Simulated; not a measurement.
# H3SeSi: rigid scan of one bond length, by script

Wanted for H3SeSi: a rigid scan of one bond length.

Program: an electronic-structure code, driven from Python. Level of theory: PBE/def2-SVP. These are calculated values, not measurements.

## Step 1: Starting point

Bond lengths: Si1–Se2 2.215 Å, Si1–H3 1.501 Å, Si1–H4 1.445 Å, Si1–H5 1.511 Å. Angles: Se2–Si1–H3 113.0°, Se2–Si1–H4 110.3°, Se2–Si1–H5 111.0°, H3–Si1–H4 109.6°, H3–Si1–H5 106.5°, H4–Si1–H5 106.0°.

Input file h3sesi.xyz:

```xyz
5

Si   -0.10350    0.00960   -0.03350
Se    1.87510   -0.80330    0.54260
H    -1.10370   -0.03110    1.08550
H    -0.62510   -0.70360   -1.17660
H     0.00710    1.45470   -0.45940
```

## Step 2: The script

Contents of scan.py:

```python
"""Potential curve of H3SeSi along one bond."""

import logging
import sys

import dft as az
import matplotlib.pyplot as plt
import numpy as np

logging.basicConfig(stream=sys.stdout, format="%(levelname)s:%(name)s:%(message)s")
logger = logging.getLogger("h3sesi")
logger.setLevel(logging.INFO)


def main() -> None:
    mol = az.Crystal.molecule_from_extxyz("h3sesi.xyz")

    symbols = [site.symbol for site in mol.cartesian_sites]
    start = np.array([site.position_ang for site in mol.cartesian_sites])
    axis = (start[3] - start[0]) / np.linalg.norm(start[3] - start[0])
    moving = [3]
    lengths, energies = [1.271, 1.329, 1.387, 1.445, 1.503, 1.56, 1.618, 1.705], []
    for length in lengths:
        xyz = start.copy()
        xyz[moving] += (length - np.linalg.norm(start[3] - start[0])) * axis
        point = az.Crystal.molecule()
        for symbol, place in zip(symbols, xyz):
            point = point.atom(symbol, place.tolist())
        model = point.calculation().basis(gaussian="def2-SVP").functional("PBE").spin("collinear", total=1)
        summary = model.run(threads=1).report
        energies.append(summary["free_energy_ev"])
        logger.info(f"r = {length:6.3f} A  E = {energies[-1]:.5f} eV  <S^2> = {abs(summary['mean_field']['state']['spin_squared']):.3f}")

    # quartic fit about the minimum
    fit = np.polynomial.Polynomial.fit(lengths, np.array(energies) - min(energies), 4).convert()
    roots = [r.real for r in fit.deriv().roots() if abs(r.imag) < 1e-9 and fit.deriv(2)(r.real) > 0]
    r_e = min(roots, key=lambda r: abs(r - lengths[int(np.argmin(energies))]))
    logger.info(f"minimum of the fit at {r_e:.4f} A, force constant {fit.deriv(2)(r_e):.2f} eV/A^2")
    plt.figure(figsize=(4.5, 3))
    plt.plot(lengths, np.array(energies) - min(energies), "o-")
    plt.xlabel("bond length (A)")
    plt.ylabel("E - E(min) (eV)")
    plt.tight_layout()
    plt.savefig("scan.png", dpi=100)


if __name__ == "__main__":
    main()
```

## Step 3: What the engine is handed

The engine receives this input (first run):

```yaml
crystal:
  periodic: [false, false, false]
  atoms:
    - { symbol: Si, position_ang: [-0.1035, 0.0096, -0.0335] }
    - { symbol: Se, position_ang: [1.8751, -0.8033, 0.5426] }
    - { symbol: H, position_ang: [-1.1037, -0.0311, 1.0855] }
    - { symbol: H, position_ang: [-0.5623602729449452, -0.6178140081754887, -1.0391042523070686] }
    - { symbol: H, position_ang: [0.0071, 1.4547, -0.4594] }
basis:
  gaussian:
    orbitals: def2-SVP
hamiltonian:
  xc: pbe
magnetization:
  spin_polarized: true
  initial_magnetization: 1.0
```

## Step 4: Launch

Run with:

```sh
$ python scan.py
```

Standard output:

```text
INFO:h3sesi:r =  1.271 A  E = -73250.28015 eV  <S^2> = 0.752
INFO:h3sesi:r =  1.329 A  E = -73250.60184 eV  <S^2> = 0.752
INFO:h3sesi:r =  1.387 A  E = -73250.80530 eV  <S^2> = 0.752
INFO:h3sesi:r =  1.445 A  E = -73250.91549 eV  <S^2> = 0.752
INFO:h3sesi:r =  1.503 A  E = -73250.95269 eV  <S^2> = 0.752
INFO:h3sesi:r =  1.560 A  E = -73250.93406 eV  <S^2> = 0.752
INFO:h3sesi:r =  1.618 A  E = -73250.87199 eV  <S^2> = 0.752
INFO:h3sesi:r =  1.705 A  E = -73250.71987 eV  <S^2> = 0.752
INFO:h3sesi:minimum of the fit at 1.5095 A, force constant 16.16 eV/A^2
```

It took 60 s on 1 thread of Arm Neoverse V1, shared host; peak memory 0.24 GiB.

## Step 5: What changed from run to run

The engine's inputs for some of the other runs:

Run 2, against run 1:

```diff
@@ -7 +7 @@
-    - { symbol: H, position_ang: [-0.5623602729449452, -0.6178140081754887, -1.0391042523070686] }
+    - { symbol: H, position_ang: [-0.5832996087677673, -0.6464450172031665, -1.0849933527270605] }
```

Run 3, against run 1:

```diff
@@ -7 +7 @@
-    - { symbol: H, position_ang: [-0.5623602729449452, -0.6178140081754887, -1.0391042523070686] }
+    - { symbol: H, position_ang: [-0.6042389445905894, -0.6750760262308442, -1.1308824531470527] }
```

Run 5, against run 1:

```diff
@@ -7 +7 @@
-    - { symbol: H, position_ang: [-0.5623602729449452, -0.6178140081754887, -1.0391042523070686] }
+    - { symbol: H, position_ang: [-0.6461176162362334, -0.7323380442861995, -1.2226606539870368] }
```

## Step 6: Run by run

The 8 runs, in the order started:

| run | distance (Å) | energy from run 5 (eV) | <S²> | SCF cycles | CPU time (s) |
| --- | --- | --- | --- | --- | --- |
| 1 | 1.27 | 0.6725 | 0.75 | 62 | 7.6 |
| 2 | 1.33 | 0.3509 | 0.75 | 66 | 7.8 |
| 3 | 1.39 | 0.1474 | 0.75 | 56 | 7.8 |
| 4 | 1.45 | 0.0372 | 0.75 | 48 | 6.7 |
| 5 | 1.50 | 0.0000 | 0.75 | 51 | 7.6 |
| 6 | 1.56 | 0.0186 | 0.75 | 54 | 7.2 |
| 7 | 1.62 | 0.0807 | 0.75 | 58 | 7.3 |
| 8 | 1.71 | 0.2328 | 0.75 | 55 | 7.1 |

## Step 7: Results

| quantity | value |
| --- | --- |
| bond length at the fit's minimum | 1.5095 Å |
| runs compared | 8 |
| range of energy | 0.673 eV |
| lowest point, distance (Å) | 1.50 |

In words: The curve has its lowest point inside the range, at 1.50. The ends stand 0.673 and 0.233 eV above it. The distance scanned is the script's pair 0, 3. What to keep in mind:
- The rest of the molecule is held rigid at a force-field or estimated start geometry, and the basis set is modest; single-reference methods fail as a bond breaks.
- The species is open-shell (spin multiplicity 2).
